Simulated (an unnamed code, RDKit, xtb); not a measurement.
# Isomers of C5H8BCl, a sample narrowed down, part 2 of 2

A sample of isomers of C5H8BCl is drawn. Aim: find which of them has the lowest free energy at 298.15 K, then its properties. The sample is small against all isomers, and the most stable one of this formula need not be in it.

xtb, the unnamed code and PySCF; isolated molecules. Earlier steps stand in the parts before.

## 10. c424b at MP2/def2-TZVPP

File input.yaml:

```yaml
basis:
  gaussian:
    orbitals: def2-TZVPP
crystal:
  periodic: [false, false, false]
  atoms:
    - {symbol: C, position_ang: [-1.586002, -2.653813, -0.992995]}
    - {symbol: C, position_ang: [-1.054051, -1.759765, 0.022479]}
    - {symbol: C, position_ang: [-0.609314, -1.019546, 0.886209]}
    - {symbol: C, position_ang: [0.391208, 1.404747, 1.607023]}
    - {symbol: C, position_ang: [0.250314, 1.866934, 0.154265]}
    - {symbol: B, position_ang: [-0.052919, -0.068754, 1.922658]}
    - {symbol: Cl, position_ang: [0.104476, -0.657488, 3.597233]}
    - {symbol: H, position_ang: [-1.628673, -2.171101, -1.982739]}
    - {symbol: H, position_ang: [-0.962081, -3.558973, -1.079133]}
    - {symbol: H, position_ang: [-2.604732, -2.981373, -0.726725]}
    - {symbol: H, position_ang: [1.436655, 1.510363, 1.956814]}
    - {symbol: H, position_ang: [-0.178832, 2.065982, 2.288725]}
    - {symbol: H, position_ang: [0.847142, 1.237200, -0.524349]}
    - {symbol: H, position_ang: [0.580705, 2.909433, 0.021585]}
    - {symbol: H, position_ang: [-0.795411, 1.800535, -0.185318]}
total_charge: 0
correlation:
  method: mp2
  frozen_orbitals: {C: 1, H: 0, B: 1, Cl: 5}
```

The run is started by

```
$ dft run input.yaml --threads 4 --pin off --max-ram 7830MiB --events-out events.jsonl --progress --plain --runs-dir runs
```

What it wrote:

```text
Warning: RAYON_NUM_THREADS=4 ignored (pool sized by the plan → 4); use --threads N
Functional definition: HF
  name "HF"
  exchange = exact_x
  correlation = 0
2005 factors; integrals over basis functions are off by at most 1.1e-3 eV
mean field evaluation 1: about -18452.1535 eV, gradient 4.0e1 eV
mean field evaluation 2: about -18452.4865 eV, gradient 4.0e1 eV
mean field evaluation 4: about -18457.0167 eV, gradient 4.7e0 eV
mean field evaluation 8: about -18457.0991 eV, gradient 4.4e-1 eV
mean field -18457.10051952 eV, -678.2859334204 hartree, gradient 2.4e-6 eV, S^2 0.000000; 0 other end points of the search recorded, 0 dependent functions left out
11 core orbitals not correlated: weight in the atoms' cores, before any rotation towards them, 1.000 or more for the frozen orbitals, at most 0.000 for the correlated occupied ones
reference -18457.10051952 eV, -678.2859334204 hartree; 19, 19 occupied and 310, 310 virtual orbitals, 2005 factors
second order -30.08504321 eV of doubles, -0.00000000 eV of singles
Total energy: -18487.18556273 eV, -679.3915383660 hartree
```

Wall time 8.4 s (4 threads of Arm Neoverse V1, shared host); peak memory 1.1 GiB.

## 11. c741a at CCSD(T)/def2-SVP

File input.yaml:

```yaml
basis:
  gaussian:
    orbitals: def2-SVP
crystal:
  periodic: [false, false, false]
  atoms:
    - symbol: C
      position_ang: [-1.590866, 0.604393, 0.367857]
    - symbol: C
      position_ang: [-0.443347, 0.640940, 1.065684]
    - symbol: C
      position_ang: [0.605170, -0.386447, 1.051545]
    - symbol: C
      position_ang: [1.725522, -0.215457, 1.778619]
    - symbol: C
      position_ang: [0.384795, -1.593237, 0.169933]
    - symbol: B
      position_ang: [0.415357, -1.261578, -1.361401]
    - symbol: Cl
      position_ang: [-0.604470, -2.143006, -2.498485]
    - symbol: H
      position_ang: [-1.859329, -0.233138, -0.281550]
    - symbol: H
      position_ang: [-2.311769, 1.423254, 0.426329]
    - symbol: H
      position_ang: [-0.244130, 1.506782, 1.707235]
    - symbol: H
      position_ang: [2.525313, -0.960372, 1.785295]
    - symbol: H
      position_ang: [1.873502, 0.681397, 2.386474]
    - symbol: H
      position_ang: [-0.538642, -2.129874, 0.444213]
    - symbol: H
      position_ang: [1.215964, -2.310917, 0.318160]
    - symbol: H
      position_ang: [1.162064, -0.443886, -1.830118]
correlation:
  method: ccsd_t
  frozen_orbitals: {C: 1, H: 0, B: 1, Cl: 5}
```

The run is started by

```
$ dft run input.yaml --threads 4 --pin off --max-ram 7830MiB --events-out events.jsonl --progress --plain --runs-dir runs
```

What it wrote, cut to the lines that bear on the results:

```text
Warning: RAYON_NUM_THREADS=4 ignored (pool sized by the plan → 4); use --threads N
[... 2 set-up lines as earlier in the session ...]
[...]
1447 factors; integrals over basis functions are off by at most 1.5e-3 eV
[...]
mean field -18446.06124871 eV, -677.8802477009 hartree, gradient 8.5e-7 eV, S^2 0.000000; 0 other end points of the search recorded, 0 dependent functions left out; unrestricted orbitals would lower it
11 core orbitals not correlated: weight in the atoms' cores, before any rotation towards them, 1.000 or more for the frozen orbitals, at most 0.000 for the correlated occupied ones
reference -18446.06124871 eV, -677.8802477009 hartree; 19, 19 occupied and 112, 112 virtual orbitals, 1447 factors
second order -24.13858777 eV of doubles, -0.00000000 eV of singles
cycle   1  -25.29243790 eV  change    -1.2e0 eV  update   1.1e-1
[...]
cycle   9  -26.12882473 eV  change    2.1e-5 eV  update   3.8e-5
perturbative correction -0.94363820 eV, -0.0346780644 hartree
Total energy: -18473.13371164 eV, -678.8751423631 hartree
```

Wall time 25 s (4 threads of Arm Neoverse V1, shared host); peak memory 1.2 GiB.

For c741a the log finds that unrestricted Hartree-Fock orbitals lie lower, a sign to watch the closed-shell reference there.

## 12. Free energies and the winner

Energies in kcal/mol from c424b; G adds the thermal terms to the CCSD(T)/def2-SVP + MP2/def2-TZVPP - MP2/def2-SVP energy. The columns left of the relaxed level are at the tight-binding geometries.

```csv
label,SMILES,spin,GFN2-xTB,HF/STO-3G,r2SCAN-D4/def2-SVP,B3LYP-D3(BJ)/def2-SVP,HF/def2-SVP,MP2/def2-SVP,CCSD(T)/def2-SVP + MP2/def2-TZVPP - MP2/def2-SVP,G,share at equilibrium,T1
c424b,CC#CB(Cl)CC,singlet,0.0,0.0,0.0,0.0,0.0,0.0,0.0,0.0,100.0 %,0.012
c741a,C=CC(=C)CBCl,singlet,1.4,29.2,7.4,5.4,8.1,9.3,5.0,5.5,< 0.1 %,0.012
c439b,C#CB(Cl)CCC,singlet,8.5,9.0,9.3,8.1,8.8,6.5,6.2,7.8,< 0.1 %,0.012
```

Lowest found: c424b, `CC#CB(Cl)CC`, a singlet. Bond lengths: C1–C2 1.454 Å, C2–C3 1.221 Å, C4–C5 1.531 Å, C3–B6 1.513 Å, C4–B6 1.571 Å, B6–Cl7 1.782 Å, C1–H8 1.102 Å, C1–H9 1.103 Å, C1–H10 1.103 Å, C4–H11 1.107 Å, C4–H12 1.108 Å, C5–H13 1.101 Å, C5–H14 1.102 Å, C5–H15 1.101 Å. Some angles: C1–C2–C3 179.3°, C2–C3–B6 178.2°, C5–C4–B6 116.6°, C3–B6–C4 123.8°, C3–B6–Cl7 118.0°, C4–B6–Cl7 118.3°, C2–C1–H8 111.8°, C2–C1–H9 110.6°, C2–C1–H10 110.6°, C4–C5–H13 111.2°.

```xyz
15

C    -1.5860   -2.6538   -0.9930
C    -1.0541   -1.7598    0.0225
C    -0.6093   -1.0195    0.8862
C     0.3912    1.4047    1.6070
C     0.2503    1.8669    0.1543
B    -0.0529   -0.0688    1.9227
Cl    0.1045   -0.6575    3.5972
H    -1.6287   -2.1711   -1.9827
H    -0.9621   -3.5590   -1.0791
H    -2.6047   -2.9814   -0.7267
H     1.4367    1.5104    1.9568
H    -0.1788    2.0660    2.2887
H     0.8471    1.2372   -0.5243
H     0.5807    2.9094    0.0216
H    -0.7954    1.8005   -0.1853
```

## 13. Outcome

This closing draws on all 2 parts.

| quantity | value |
| --- | --- |
| lowest structure found | CC#CB(Cl)CC, singlet |
| next finalist | C=CC(=C)CBCl, singlet, 5.5 kcal/mol higher in G |
| share at equilibrium, among the finalists | 100.0 % |
| funnel | 34 starts, 28 minima at GFN2-xTB, 18 screening runs, 3 relaxed, 3 ranked |

The lowest structure found is `CC#CB(Cl)CC`. Among the finalists first place is clear (5.5 kcal/mol); structures outside the list aren't covered. GFN2-xTB, HF/STO-3G, r2SCAN-D4/def2-SVP, B3LYP-D3(BJ)/def2-SVP, HF/def2-SVP and MP2/def2-SVP already put its bonding pattern lowest among the structures in one piece. 9 minima inside the window were never screened. Lowest found is not proven lowest: the search is finite, and each finalist counts with one conformer. Only 11 drawn patterns were tried, so whole families of isomers are missing, and the result ranks this sample alone. The lowest isomer need not be the one that is made and kept in a bottle, which depends on barriers.
